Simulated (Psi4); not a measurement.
# MP2/pcseg-0 (density fitting with def2-universal-jkfit, density fitting for correlation, sweep point 1) run of H2Se (SMILES [SeH2])

What is the vertical ionisation energy of H2Se at MP2/pcseg-0 (density fitting with def2-universal-jkfit, density fitting for correlation, sweep point 1)? 

Program for the calculation: Psi4 1.11.

2 further runs of the same task are left out: 2 that didn't finish.

### Step 1. Starting point

H2Se has 3 atoms, charge 0, and is taken as a singlet. SMILES: `[SeH2]`. The shape is that of a PBE0-D4/def2-TZVP optimisation.

Bond lengths: Se1–H2 1.467 Å, Se1–H3 1.467 Å. Angles: H2–Se1–H3 91.2°.

### Step 2. The energy at MP2/pcseg-0 (density fitting with def2-universal-jkfit, density fitting for correlation, sweep point 1)

The input, input.dat:

```
memory 1.6 GB

molecule {
  0 1
  Se     1.05949385    -0.51910777     0.52948236
  H      0.08585026     2.06335416     0.27189379
  H     -1.14534411    -1.54426529    -0.80135726
  units au
  symmetry c1
}

set basis pcseg-0
set reference rhf
set puream true
set scf_type df
set num_frozen_docc 9
set df_basis_scf def2-universal-jkfit

e = energy('mp2')
```

On the command line:

```bash
psi4 input.dat output.dat -n 1
```

output.dat:

```text
[...]
  Running in c1 symmetry.
[...]
  Nuclear repulsion =   24.784445213580923
[...]
  Multiplicity = 1
[...]
  Nalpha       = 18
  Nbeta        = 18
[...]
    Number of basis functions: 26
[...]
   @DF-RHF iter   1: -2397.70879575015897   -2.59079e+00   2.95391e-02 ADIIS/DIIS
[...]
   @DF-RHF iter   8: -2397.98712365581650   -2.04636e-11   9.96522e-09 DIIS
[...]
    Orbital Energies [Eh]
    ---------------------
    Doubly Occupied:
       1A   -460.568796     2A    -60.004778     3A    -54.255503
       4A    -54.254928     5A    -54.253525     6A     -8.782662
       7A     -6.662661     8A     -6.659077     9A     -6.651005
      10A     -2.641570    11A     -2.640601    12A     -2.630572
      13A     -2.626725    14A     -2.624780    15A     -0.935102
      16A     -0.552332    17A     -0.468233    18A     -0.365317
[...]
  @DF-RHF Final Energy: -2397.98712365581650
   => Energetics <=
    Nuclear Repulsion Energy =             24.7844452135809235
    One-Electron Energy =               -3390.3868053855808284
    Two-Electron Energy =                 967.6152365161835860
    Total Energy =                      -2397.9871236558165037
[...]
 Multipole Moments:
 ------------------------------------------------------------------------------------
     Multipole            Electronic (a.u.)      Nuclear  (a.u.)        Total (a.u.)
 ------------------------------------------------------------------------------------
 L = 1.  Multiply by 2.5417464519 to convert [e a0] to [Debye]
 Dipole X            :          1.4170315           -1.9780759           -0.5610443
 Dipole Y            :         -0.6243975            0.8716104            0.2472129
 Dipole Z            :          0.0000000           -0.0000000            0.0000000
 Magnitude           :                                                    0.6130945
[...]
```

Run time: 2.6 s. Hardware: 1 thread of Intel Xeon at 2.70GHz, shared host; peak memory 0.2 GiB.

### Step 3. The doublet cation, same level

The input, h2se.inp:

```
memory 1600 mb

molecule m {
  1 2
  Se     1.05949385    -0.51910777     0.52948236
  H      0.08585026     2.06335416     0.27189379
  H     -1.14534411    -1.54426529    -0.80135726
  units bohr
  symmetry c1
}

set {
  reference uhf
  puream true
  scf_type df
  num_frozen_docc 9
  maxiter 100
  df_basis_scf def2-universal-jkfit
}

energy_value, wavefunction = energy('mp2/pcseg-0', return_wfn=True)
print_variables()
```

On the command line:

```bash
psi4 h2se.inp h2se.out -n 1
```

h2se.out:

```text
[...]
  Running in c1 symmetry.
[...]
  Nuclear repulsion =   24.784445213580923
[...]
  Multiplicity = 2
[...]
  Nalpha       = 18
  Nbeta        = 17
[...]
    Number of basis functions: 26
[...]
   @DF-UHF iter   1: -2397.51688901817533   -2.39889e+00   2.28799e-02 DIIS/ADIIS
[...]
   @DF-UHF iter  11: -2397.65042836655675   -4.54747e-13   9.36811e-10 DIIS
[...]
   @S^2 Observed:                7.576586858E-01
[...]
    Orbital Energies [Eh]
    ---------------------
    Alpha Occupied:
       1A   -460.951822     2A    -60.386326     3A    -54.640915
       4A    -54.635438     5A    -54.634682     6A     -9.165746
       7A     -7.049148     8A     -7.038576     9A     -7.034464
      10A     -3.018171    11A     -3.017337    12A     -3.013313
      13A     -3.010601    14A     -3.008820    15A     -1.308421
      16A     -0.865326    17A     -0.794371    18A     -0.752391
    Alpha Virtual:
      19A     -0.129380    20A     -0.111110    21A      0.311321
      22A      0.476996    23A      0.500498    24A      0.724588
      25A      0.850571    26A      0.860418
[...]
  @DF-UHF Final Energy: -2397.65042836655675
   => Energetics <=
    Nuclear Repulsion Energy =             24.7844452135809235
    One-Electron Energy =               -3377.2059867721054616
    Two-Electron Energy =                 954.7711131919677428
    Total Energy =                      -2397.6504283665567527
  UHF NO Occupations:
  HONO-2 :   16  A 1.9984125
  HONO-1 :   17  A 1.9978007
[...]
 Multipole Moments:
 ------------------------------------------------------------------------------------
     Multipole            Electronic (a.u.)      Nuclear  (a.u.)        Total (a.u.)
 ------------------------------------------------------------------------------------
 L = 1.  Multiply by 2.5417464519 to convert [e a0] to [Debye]
 Dipole X            :          1.0425579           -1.9780759           -0.9355180
 Dipole Y            :         -0.4593888            0.8716104            0.4122216
 Dipole Z            :          0.0000000           -0.0000000            0.0000000
 Magnitude           :                                                    1.0223114
[...]
```

Wall time 2.7 s (1 thread of Intel Xeon at 2.70GHz, shared host); peak memory 0.2 GiB.

### Step 4. Summary of results

Level: MP2/pcseg-0 (density fitting with def2-universal-jkfit, density fitting for correlation, sweep point 1), 9 core orbitals frozen.

| quantity | value |
| --- | --- |
| singlet H2Se: total energy | -2398.04365 Eh |
| singlet H2Se: HOMO energy (Hartree–Fock orbitals) | -9.94 eV |
| singlet H2Se: LUMO energy (Hartree–Fock orbitals) | 4.08 eV |
| singlet H2Se: HOMO–LUMO gap (Hartree–Fock orbitals) | 14.02 eV |
| singlet H2Se: correlation energy (9 core orbitals frozen) | -56.5 mEh |
| doublet cation: total energy | -2397.70051 Eh |
| doublet cation: HOMO energy (Hartree–Fock orbitals) (highest over α and β) | -20.47 eV |
| doublet cation: LUMO energy (Hartree–Fock orbitals) (lowest over α and β) | -8.43 eV |
| doublet cation: correlation energy (9 core orbitals frozen) | -50.1 mEh |
| doublet cation: ⟨S²⟩ of the reference determinant | 0.758 |
| vertical ionisation energy (to the doublet cation) | 9.338 eV |

**Reading.** Removing an electron at fixed nuclei costs 9.34 eV (215 kcal/mol).
